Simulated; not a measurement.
# C₂H₇ClSi, SMILES CC([SiH3])Cl: a single point from an input written key by key

Computed with an electronic-structure code, Python API.

Script `c2h7clsi.py`:
```python
"""C2H7ClSi through the session interface."""

import dft

deck = {
    "crystal": {
        "periodic": [False, False, False],
        "atoms": [
            {"symbol": "C", "position_ang": [-0.6967, 1.181, -0.0631]},
            {"symbol": "C", "position_ang": [-0.2537, -0.1217, -0.5967]},
            {"symbol": "Si", "position_ang": [0.9429, -1.0058, 0.4766]},
            {"symbol": "Cl", "position_ang": [-1.5837, -1.1939, -0.8416]},
            {"symbol": "H", "position_ang": [-1.4516, 1.6733, -0.7943]},
            {"symbol": "H", "position_ang": [-1.2479, 1.1464, 0.8937]},
            {"symbol": "H", "position_ang": [0.1135, 1.9303, 0.0566]},
            {"symbol": "H", "position_ang": [0.2319, 0.0461, -1.5925]},
            {"symbol": "H", "position_ang": [0.4168, -1.2576, 1.883]},
            {"symbol": "H", "position_ang": [2.1899, -0.1634, 0.6949]},
            {"symbol": "H", "position_ang": [1.404, -2.2916, -0.0959]},
        ],
    },
    "basis": {"gaussian": {"orbitals": "def2-SVP"}},
    "hamiltonian": {"xc": "pbe0"},
}
session = dft.Session.from_dict(deck)
report = session.plan(threads=1).execute().report

print("reference energy %16.6f eV" % report["reference_energy_ev"])
print("total energy     %16.6f eV" % report["free_energy_ev"])
print("occupied orbitals outside the frozen core (up, down):", report["n_occupied"], " frozen:", report["n_frozen"], " virtual:", report["n_virtual"])
symbols = ["C", "C", "Si", "Cl", "H", "H", "H", "H", "H", "H", "H"]
```

```console
$ python c2h7clsi.py
reference energy    -22569.996852 eV
total energy        -22569.996852 eV
occupied orbitals outside the frozen core (up, down): [25, 25]  frozen: 0  virtual: [74, 74]
```

Total energies depend on the basis set; only differences at equal settings carry meaning. The geometry is a force-field or estimated start, not a minimum of this method, and the basis set is short of its limit. Timing: 4.1 s on 1 thread of Intel(R) Xeon(R) Platinum 8488C (Sapphire Rapids), on a shared host, peak memory 0.23 GiB.

(Lines on the test bed's own set-up are left out of the output.)
